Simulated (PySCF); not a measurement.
# From one method to the next for SbTe, part 3 of 3

PySCF 2.14.0; each run moves one setting of the base script, with the edits that it forces. Earlier steps stand in the parts before.

## (4) Pw6b95

Run 2 changes functional: scan → pw6b95.

Input file input.py:

```python
from pyscf import gto, dft

mol = gto.M(
    atom='Sb 0 0 0; Te 0 0 2.685',
    basis='crenbl',
    ecp={'Sb': 'crenbl', 'Te': 'crenbl'},
    charge=0,
    spin=1,
    verbose=4,
)
mf = dft.UKS(mol, xc='pw6b95')
mf.kernel()
mf.dip_moment()
print('orbital energies (hartree):', [e[max(0, n-3):n+3].round(4) for e, n in zip(mf.mo_energy, mol.nelec)])
```

Run with:

```console
> OMP_NUM_THREADS=1 python input.py
```

The log of the run:

```text
[... 37 set-up lines left out, the same as in an earlier log ...]
XC functionals = pw6b95
    Y. Zhao and D. G. Truhlar.,  J. Phys. Chem. A 109, 5656 (2005)
[... 11 set-up lines left out, the same as in an earlier log ...]
init E= -165.47329636433

[... the frontier-level lines of each cycle are left out ...]

cycle= 1 E= -177.611822777268  delta_E= -12.1  |g|= 2.09  |ddm|= 7.36
cycle= 2 E= -177.291451478328  delta_E= 0.32  |g|=  1.5  |ddm|= 20.2
cycle= 3 E= -178.131420340483  delta_E= -0.84  |g|= 0.794  |ddm|= 8.16
cycle= 4 E= -178.808082309658  delta_E= -0.677  |g|= 0.139  |ddm|= 4.71
cycle= 5 E= -178.827518418612  delta_E= -0.0194  |g|= 0.0594  |ddm|= 0.553
cycle= 6 E= -178.830815884169  delta_E= -0.0033  |g|= 0.0102  |ddm|= 0.225
cycle= 7 E= -178.830865960805  delta_E= -5.01e-05  |g|= 0.00743  |ddm|= 0.0299
cycle= 8 E= -178.830928938773  delta_E= -6.3e-05  |g|= 0.00263  |ddm|= 0.0195
cycle= 9 E= -178.830956084024  delta_E= -2.71e-05  |g|= 0.00111  |ddm|= 0.0133
cycle= 10 E= -178.83097989456  delta_E= -2.38e-05  |g|= 0.000974  |ddm|= 0.0144
cycle= 11 E= -178.831019138945  delta_E= -3.92e-05  |g|= 0.000749  |ddm|= 0.0358
cycle= 12 E= -178.831028803271  delta_E= -9.66e-06  |g|= 0.000547  |ddm|= 0.023
cycle= 13 E= -178.831029512776  delta_E= -7.1e-07  |g|= 0.000125  |ddm|= 0.00479
cycle= 14 E= -178.83102957061  delta_E= -5.78e-08  |g|= 5.97e-05  |ddm|= 0.00159
cycle= 15 E= -178.831029575422  delta_E= -4.81e-09  |g|= 3.41e-06  |ddm|= 0.000229
cycle= 16 E= -178.831029575433  delta_E= -1.07e-11  |g|= 3.09e-06  |ddm|= 3.56e-05
Extra cycle  E= -178.831029575348  delta_E= 8.47e-11  |g|= 9.69e-06  |ddm|= 4.48e-05
converged SCF energy = -178.831029575348  <S^2> = 0.78155915  2S+1 = 2.031314
Dipole moment(X, Y, Z, Debye):  0.00000, -0.00000, -1.63262
orbital energies (hartree): [array([-0.2663, -0.2571, -0.1934, -0.136 , -0.0381,  0.2412]), array([-0.2816, -0.2563, -0.2379, -0.1259, -0.1057, -0.0309])]
```

Wall time 9.3 s (1 thread of Arm Neoverse V2, shared host).

Result: E(SCF) = -178.831030 Eh, ⟨S²⟩ = 0.782, μ = 1.63 D.

## (5) Comparison

The summary covers parts 1 to 3.

```csv
run,E(SCF) (hartree),from base (eV),cycles,"gap, α spin (eV)",SCF dipole (D),after the SCF
base,-178.322779,0,21,0.25,1.51,n/a
CASCI (ROHF),-174.928926,not comparable,15,n/a,2.70,CASCI correlation -0.920 eV
pw6b95,-178.831030,not comparable,16,1.56,1.63,n/a
```

Wall time on 1 thread of Arm Neoverse V2, shared host, start-up included: base 12 s; CASCI (ROHF) 1.3 s; pw6b95 9.3 s.

The α-spin gap between the frontier levels is 0.3 eV with scan (0 % exact exchange) and 1.6 eV with pw6b95 (28 %): exact exchange opens it. Total energies of different functionals can't be compared with each other; differences within one functional can.
